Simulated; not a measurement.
# Sr2Tb: from a guess to a relaxed structure, part 2 of 2

Where does this trial cell of Sr2Tb go when cell and atoms are let free?

DFT PBE, scalar-relativistic, plane waves, PAW; 4f electrons in the core of a trivalent norm-conserving potential. The steps go on from the part before.

## 4. Relaxation on the finer mesh

The end of the coarse run is made exact in the group found at a tolerance of 0.06 Å and reduced to its primitive cell.

input.yaml reads:

```yaml
crystal:
  lattice:
    - [7.7575793463, 0.0, 0.0]
    - [0.0, 7.7575793463, 0.0]
    - [0.0, 0.0, 7.7575793463]
  atoms:
    - { symbol: Sr, position: [0.25, 0.25, 0.25] }
    - { symbol: Sr, position: [0.25, 0.75, 0.75] }
    - { symbol: Sr, position: [0.75, 0.75, 0.25] }
    - { symbol: Sr, position: [0.75, 0.25, 0.75] }
    - { symbol: Tb, position: [0.0, 0.0, 0.0] }
    - { symbol: Tb, position: [0.5, 0.5, 0.5] }
basis:
  ecutwfc: 690
kpoints:
  mp_grid: { grid: [6, 6, 6] }
hamiltonian:
  xc: pbe
  pseudopotentials:
    kind: paw
    paw: { Tb: "pseudopotentials/pbe/nc/lanthanide_3plus/Tb.nc.paw" }
scf:
  occupations: { method: gaussian, width: 0.1 }
output:
  forces: true
  stress: true
  eigenvalues: true
relax:
  adjacent_minimum: "off"
  f_tol: 0.01
  max_steps: 80
  cell: { stress_tol: 0.05 }
```

Started as:

```
$ dft run input.yaml --threads 1 --pin off --max-ram 2560MiB --backend cpu --events-out ev --progress --plain --runs-dir out
```

The program printed, cut to the lines that bear on the results:

```text
Warning: RAYON_NUM_THREADS=1 ignored (pool sized by the plan → 1); use --threads N
Tb: read from a norm-conserving record beside PAW files; such a site has no one-centre terms, and under a hybrid no exact exchange with its core (scaled_semilocal), whatever hamiltonian.pseudopotentials.frozen_core_exchange says
[...]
Pseudopotentials: kind: paw
Pseudopotential: Sr, paw, valence charge 10, recommended cutoff 420 eV (normal), Sr.paw
Pseudopotential: Tb, nc, valence charge 11, recommended cutoff 680.284656 eV (normal), <dir>
Functional definition: PBE
[...]
Crystal: 6 atoms, lattice volume = 466.851 Å³
Basis set: ecut = 690 eV, 19309 PW (Γ), exchange–correlation on 144×144×144 points (8 copies of the dense FFT grid, shifted against one another)
Bands: 38, of which v1, the nominal top of the filled ones, is band 31 counted from 1 (30 counted from 0)
Symmetry: 48 space group operations
[...]
--- Band table (eV; the first three rows and the last of 20) ---
[...]
--- Relaxed structure (3 steps of the walk, 3 accepted, 1 SCFs on fresh bases) ---
  F+E_penalty+E_count = -16488.69234803 eV   max|allowed force component| = 9.445e-18 eV/Å   (the final SCF, on the basis selected at the relaxed cell)
  cell:  # Å, volume = 484.1765 Å³
    - [7.852378823757295, 2.1506217712324133e-33, 2.246918268451775e-34]
    - [1.1234591342258875e-33, 7.852378823757295, -2.5679065925163143e-34]
    - [-2.8888949165808538e-34, 0.0, 7.852378823757295]
  atoms:
    - { symbol: Sr, position: [0.24999999999999997, 0.24999999999999997, 0.24999999999999997] }
    - { symbol: Sr, position: [0.24999999999999997, 0.7499999999999999, 0.7499999999999999] }
    - { symbol: Sr, position: [0.7499999999999999, 0.7499999999999999, 0.24999999999999997] }
    - { symbol: Sr, position: [0.7499999999999999, 0.24999999999999997, 0.7499999999999999] }
    - { symbol: Tb, position: [1.1982200206308379e-35, 3.792926684011286e-35, -5.620427722671269e-35] }
    - { symbol: Tb, position: [0.49999999999999994, 0.49999999999999994, 0.49999999999999994] }
```

It took 4.1 min on 1 thread of Intel Xeon at 2.70GHz, shared host; peak memory 1.1 GiB.

Step by step:

```csv
step,energy from step 1 (eV/cell),largest force component (eV/Å),pressure (GPa),volume (Å³)
1,0.0000,0.0000,0.14,466.85
2,-0.0028,0.0000,0.11,470.33
3,-0.0074,0.0000,0.00,484.18
4,-0.0076,0.0000,0.00,484.18
```

Step 1 is the start. Step 4 repeats the geometry before it on a plane-wave basis chosen anew for that cell, so its energy need not be comparable with the rows above.

|  | before | after | change |
| --- | --- | --- | --- |
| a (Å) | 7.758 | 7.852 | +1.2 % |
| b (Å) | 7.758 | 7.852 | +1.2 % |
| c (Å) | 7.758 | 7.852 | +1.2 % |
| volume (Å³/atom) | 77.81 | 80.70 | +3.7 % |
| shortest distance (Å) | 3.359 | 3.400 | +1.2 % |
| space group (0.01 Å) | Pn-3m | Pn-3m | same |

Forces and stress were held to the start's 48 operations: a distortion of lower symmetry was not tested.

## 5. Variant: xc r2scan, dr2_threshold 1.0e-08, ecutwfc left out

input.yaml reads:

```yaml
crystal:
  lattice:
    - [7.8523788238, 0.0, 0.0]
    - [0.0, 7.8523788238, 0.0]
    - [0.0, 0.0, 7.8523788238]
  atoms:
    - { symbol: Sr, position: [0.25, 0.25, 0.25] }
    - { symbol: Sr, position: [0.25, 0.75, 0.75] }
    - { symbol: Sr, position: [0.75, 0.75, 0.25] }
    - { symbol: Sr, position: [0.75, 0.25, 0.75] }
    - { symbol: Tb, position: [0.0, 0.0, 0.0] }
    - { symbol: Tb, position: [0.5, 0.5, 0.5] }
kpoints:
  mp_grid: { grid: [6, 6, 6] }
hamiltonian:
  xc: r2scan
  pseudopotentials:
    kind: paw
    paw: { Tb: "pseudopotentials/pbe/nc/lanthanide_3plus/Tb.nc.paw" }
scf:
  occupations: { method: gaussian, width: 0.1 }
  convergence: { dr2_threshold: 1.0e-08 }
output:
  forces: true
  eigenvalues: true
  stress: true
```

Started as:

```
$ dft run input.yaml --threads 1 --pin off --max-ram 2560MiB --backend cpu --events-out ev --progress --plain --runs-dir out
```

The program printed, cut to the lines that bear on the results:

```text
Warning: output.stress: scf.convergence.dr2_threshold = 1e-8 eV is looser than the 6e-10 eV advised for a printed stress (1e-10 eV for each atom of the cell: 6). What an SCF threshold leaves in a stress goes as its square root, and in the free energy as the threshold itself, and one [...]
Warning: RAYON_NUM_THREADS=1 ignored (pool sized by the plan → 1); use --threads N
Tb: read from a norm-conserving record beside PAW files; such a site has no one-centre terms, and under a hybrid no exact exchange with its core (scaled_semilocal), whatever hamiltonian.pseudopotentials.frozen_core_exchange says
[...]
[... 1 set-up line as earlier in the session ...]
Pseudopotential: Sr, paw, valence charge 10, recommended cutoff 500 eV (meta_gga), Sr.paw
[... 1 set-up line as earlier in the session ...]
Functional definition: r2SCAN
[...]
Crystal: 6 atoms, lattice volume = 484.177 Å³
Basis set: ecut = 680.284656 eV, 19549 PW (Γ), exchange–correlation on 288×288×288 points (64 copies of the dense FFT grid, shifted against one another)
[...]
k-points: 20 of 216
[...]
SCF iter   1: F=—  HF=-16571.797073 eV  |F-HF|=—  |Δ(HF+E_count)|=         —  Δρ=1.39e-2  dr2=4.03e0  dr2_τ=1.16e-1  ethr=3.10e-3  ⟨swp⟩=8.0  Hψ=3419  notcnv=0
[...]
SCF iter  12: F=-16571.930760 eV  HF=-16571.930760 eV  |F-HF|=1.05e-9  |Δ(HF+E_count)|=   3.94e-8  Δρ=6.05e-7  dr2=5.45e-9  dr2_τ=5.59e-11  ethr=1.61e-11  ⟨swp⟩=9.8  Hψ=4680  notcnv=0
[...]
SCF converged after 12 iterations
Free energy (F): -16571.930760 eV
[...]
E sigma→0 (E₀):  -16571.876816 eV
Entropy (-TS):   -0.107888 eV (-17.981 meV/atom)
Fermi energy:    2.495608 eV
[...]
--- Forces (eV/Å), atoms counted from 1 ---
  atom   1  Sr    -0.00000000     0.00000000     0.00000000
  atom   2  Sr    -0.00000000     0.00000000     0.00000000
  atom   3  Sr    -0.00000000     0.00000000     0.00000000
  atom   4  Sr    -0.00000000     0.00000000     0.00000000
  atom   5  Tb     0.00000000     0.00000000     0.00000000
  atom   6  Tb     0.00000000     0.00000000     0.00000000
[...]
--- Stress (GPa, compression-positive) ---
       -0.003526       0.000000       0.000000
        0.000000      -0.003526       0.000000
        0.000000       0.000000      -0.003526
  P = ⅓ Tr σ = -0.0035 GPa (-0.035 kbar)
--- Band table (eV; the first three rows and the last of 20) ---
[...]
```

It took 2.2 min on 1 thread of Intel Xeon at 2.70GHz, shared host; peak memory 2.3 GiB.

```
    run     ending   energy change  pressure (GPa)  gap (eV)  force (eV/Å)  cycles     time
 step 4  converged               -             0.0      0.00          0.00       -  4.1 min
variant  converged  not comparable             0.0      0.00          0.00      12  2.2 min
```

Total energies don't compare across a change of functional; pressure, gap, moments and forces, where computed, barely move.

## 6. Results

This closing draws on all 2 parts. Changes of volume or cell count from the first structure of part 1.

```
                              quantity                                                                      value
symmetry at the end (tolerance 0.05 Å)                                                space group Pn-3m (No. 224)
                     conventional cell  a = 7.852 Å, b = 7.852 Å, c = 7.852 Å, α = 90.00°, β = 90.00°, γ = 90.00°
                                volume                                                              80.70 Å³/atom
              energy over the elements                                                              +1.53 eV/atom
                       gap on the mesh                                                               none (metal)
```

The space group Pn-3m (No. 224) is kept, and the volume per atom grows by 181.4 % from the first guess. The formation energy is positive, so the separate elements lie lower. No finished test with a distortion of lower symmetry is shown, so the end may be a saddle point. The runs treat Tb without spin-orbit coupling. The lanthanide's 4f electrons sit in the core of its potential, so it is trivalent by construction and shows no f bands or moments.

